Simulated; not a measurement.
# C2H8BClO: single point in a Gaussian basis in Python

Wanted for C2H8BClO: a single point in a Gaussian basis.

Computed with an electronic-structure code, driven from Python. Level of theory: wB97X-V/cc-pVDZ.

### Step 1. The system

Bond lengths: C1–O2 1.424 Å, O2–C3 1.425 Å, O2–B4 1.507 Å, B4–Cl5 1.859 Å, C1–H6 1.117 Å, C1–H7 1.113 Å, C1–H8 1.114 Å, C3–H9 1.113 Å, C3–H10 1.116 Å, C3–H11 1.113 Å, B4–H12 1.196 Å, B4–H13 1.195 Å. Angles (14 of 21 angles, heavy atoms first): C1–O2–C3 108.6°, C1–O2–B4 109.2°, C3–O2–B4 109.7°, O2–B4–Cl5 110.2°, O2–C1–H6 112.8°, O2–C1–H7 110.4°, O2–C1–H8 110.6°, O2–C3–H9 111.0°, O2–C3–H10 113.0°, O2–C3–H11 110.2°, O2–B4–H12 112.0°, O2–B4–H13 110.8°, Cl5–B4–H12 109.5°, Cl5–B4–H13 106.3°.

The script holds or builds the structure itself.

### Step 2. Script

Input file energy.py:

```python
"""Single point of C2H8BClO in a Gaussian basis."""

import warnings

import dft as az
import numpy as np
import pandas as pd

warnings.simplefilter("ignore", az.DeckWarning)

geometry_ang = [
    ("C", (1.1216, -0.8041, 0.1637)),
    ("O", (0.2199, 0.1112, -0.4495)),
    ("C", (0.1519, 1.2866, 0.3525)),
    ("B", (-1.1444, -0.5213, -0.5401)),
    ("Cl", (-2.2077, 0.4128, -1.745)),
    ("H", (0.7934, -1.1185, 1.184)),
    ("H", (2.1363, -0.3541, 0.2451)),
    ("H", (1.2516, -1.7106, -0.4698)),
    ("H", (-0.5365, 2.0365, -0.0973)),
    ("H", (-0.1747, 1.0806, 1.4001)),
    ("H", (1.1466, 1.7841, 0.389)),
    ("H", (-1.6905, -0.5641, 0.523)),
    ("H", (-1.0677, -1.6389, -0.9557)),
]
c2h8bclo = az.Crystal.molecule()
for symbol, xyz in geometry_ang:
    c2h8bclo = c2h8bclo.atom(symbol, xyz)

calculation = (
    c2h8bclo.calculation()
    .basis(gaussian="cc-pVDZ")
    .functional(az.LibraryFunctional("wB97X-V"))
    .forces()
)
done = calculation.run()
rep = done.report

for key in ("converged", "free_energy_ev", "reference_energy_ev", "n_frozen", "n_occupied", "n_virtual"):
    print(f"{key:22s} {rep[key]}")

field = rep["mean_field"]
print("<S^2> =", round(abs(field["state"]["spin_squared"]), 4), " all-electron relativity setting:", field["relativity"])
print("passes:", field["passes"])
if "symmetry" in field:
    print("occupied orbitals by irrep:", field["symmetry"]["occupied"])

symbols = [site.symbol for site in c2h8bclo.cartesian_sites]
print("forces (eV/A)")
for symbol, f in zip(symbols, rep["forces_ev_ang"]):
    print(f"  {symbol:2s} {f[0]:9.4f} {f[1]:9.4f} {f[2]:9.4f}")

charges = rep["charge_distribution"]
table = pd.DataFrame({"atom": symbols, "mulliken": charges["mulliken_charges_e"], "lowdin": charges["lowdin_charges_e"]})
print(table.round(3).to_string())
print("dipole (e A):", np.round(charges["dipole_moment_e_ang"], 4) + 0.0)
```

### Step 3. Running it

On the command line:

```
$ python energy.py
```

Standard output:

```text
converged              True
free_energy_ev         -17447.585520318215
reference_energy_ev    -17447.585520318215
n_frozen               0
n_occupied             [25, 25]
n_virtual              [89, 89]
<S^2> = 0.0  all-electron relativity setting: none
passes: {'evaluations': 15, 'products': 12}
occupied orbitals by irrep: [{'A': 25}, {'A': 25}]
forces (eV/A)
  C     1.8529   -1.4874    0.3925
  O     0.8440    0.4124    0.5796
  C     0.2762    2.4311    0.8082
  B    -2.6936   -1.3052   -0.9876
  Cl    0.2073    0.4227   -0.0184
  H    -0.1916    0.2954   -0.5300
  H    -0.5309    0.2302   -0.0556
  H    -0.5106    0.5534    0.1312
  H     0.0615   -0.7862   -0.0642
  H     0.0481   -0.2995   -0.6068
  H    -0.1655   -0.4762   -0.1578
  H     0.1341    0.4058    0.7652
  H     0.6680   -0.3963   -0.2564
   atom  mulliken  lowdin
0     C     0.090   0.047
1     O    -0.150   0.590
2     C     0.087   0.042
3     B     0.001  -0.928
4    Cl    -0.272   0.201
5     H     0.071   0.026
6     H     0.056   0.010
7     H     0.091   0.030
8     H     0.096   0.026
9     H     0.069   0.022
10    H     0.053   0.008
11    H    -0.099  -0.040
12    H    -0.094  -0.034
dipole (e A): [1.2194 0.184  0.7333]
```

It took 17 s on 1 thread of Arm Neoverse V2, shared host; peak memory 0.44 GiB.

### Step 4. The run's own record

From the engine's report, whether the script printed it or not:

| item | value |
| --- | --- |
| SCF cycles in all | 17 |
| orbitals | 114 |
| total energy (eV) | -17447.58552 |

### Step 5. The same input on the command line

The engine's input of that run, saved to a file, gives the whole log.

Input file input.yaml:

```yaml
crystal:
  periodic: [false, false, false]
  atoms:
    - { symbol: C, position_ang: [1.1216, -0.8041, 0.1637] }
    - { symbol: O, position_ang: [0.2199, 0.1112, -0.4495] }
    - { symbol: C, position_ang: [0.1519, 1.2866, 0.3525] }
    - { symbol: B, position_ang: [-1.1444, -0.5213, -0.5401] }
    - { symbol: Cl, position_ang: [-2.2077, 0.4128, -1.745] }
    - { symbol: H, position_ang: [0.7934, -1.1185, 1.184] }
    - { symbol: H, position_ang: [2.1363, -0.3541, 0.2451] }
    - { symbol: H, position_ang: [1.2516, -1.7106, -0.4698] }
    - { symbol: H, position_ang: [-0.5365, 2.0365, -0.0973] }
    - { symbol: H, position_ang: [-0.1747, 1.0806, 1.4001] }
    - { symbol: H, position_ang: [1.1466, 1.7841, 0.389] }
    - { symbol: H, position_ang: [-1.6905, -0.5641, 0.523] }
    - { symbol: H, position_ang: [-1.0677, -1.6389, -0.9557] }
basis:
  gaussian: { orbitals: cc-pVDZ }
hamiltonian:
  xc: { name: wB97X-V }
output:
  forces: true
```

On the command line:

```
$ dft run input.yaml --threads 1 --pin off --max-ram 4096MiB --backend cpu --events-out ev --progress --plain --runs-dir out
```

Standard output, cut to the lines that bear on the results:

```text
Warning: RAYON_NUM_THREADS=1 ignored (pool sized by the plan → 1); use --threads N
[...]
Functional definition: wB97X-V
[...]
      + integral(e_c_pw_opposite_spin*poly(b97_u_opposite, cos0, cos1)) + vv10(b, c)
1058 factors; integrals over basis functions are off by at most 1.2e-3 eV
347 factors; integrals over basis functions are off by at most 8.2e-6 eV
[...]
mean field -17447.58552199 eV, -641.1869415350 hartree, gradient 1.3e-5 eV, S^2 0.000000; 0 other end points of the search recorded, 0 dependent functions left out
[...]
reference -17447.58552032 eV, -641.1869414735 hartree; 25, 25 occupied and 89, 89 virtual orbitals, 1058 factors
Total energy: -17447.58552032 eV, -641.1869414735 hartree
Atom 0 at     1.121600    -0.804100     0.163700 Å, force     1.852932    -1.487443     0.392533 eV/Å
Atom 1 at     0.219900     0.111200    -0.449500 Å, force     0.844027     0.412362     0.579624 eV/Å
[...]
Atom 3 at    -1.144400    -0.521300    -0.540100 Å, force    -2.693565    -1.305220    -0.987588 eV/Å
Atom 4 at    -2.207700     0.412800    -1.745000 Å, force     0.207262     0.422665    -0.018379 eV/Å
Atom 5 at     0.793400    -1.118500     1.184000 Å, force    -0.191563     0.295431    -0.530025 eV/Å
Atom 6 at     2.136300    -0.354100     0.245100 Å, force    -0.530897     0.230152    -0.055598 eV/Å
Atom 7 at     1.251600    -1.710600    -0.469800 Å, force    -0.510612     0.553425     0.131224 eV/Å
Atom 8 at    -0.536500     2.036500    -0.097300 Å, force     0.061527    -0.786243    -0.064224 eV/Å
Atom 9 at    -0.174700     1.080600     1.400100 Å, force     0.048061    -0.299463    -0.606774 eV/Å
Atom 10 at     1.146600     1.784100     0.389000 Å, force    -0.165476    -0.476249    -0.157763 eV/Å
Atom 11 at    -1.690500    -0.564100     0.523000 Å, force     0.134116     0.405778     0.765198 eV/Å
Atom 12 at    -1.067700    -1.638900    -0.955700 Å, force     0.668009    -0.396326    -0.256450 eV/Å
Dipole moment:     1.219441     0.183978     0.733306 e Å
```

Run time: 17 s. Hardware: 1 thread of Arm Neoverse V2, shared host; peak memory 0.33 GiB.

Script and command line differ by 0.000 meV in the energy.

### Step 6. Results

| quantity | value |
| --- | --- |
| total energy | -17447.5855 eV |
| largest force | 3.152 eV/Å |
| dipole moment | 6.89 D |

Forces reach 3.15 eV/Å, so the atoms aren't at rest. The geometry is a force-field or estimated start, not a minimum of this method, and the basis set is short of its limit. The Löwdin charges here are taken after orthogonalising the functions within each atom; they differ from plain Löwdin charges, and their signs can be unphysical.
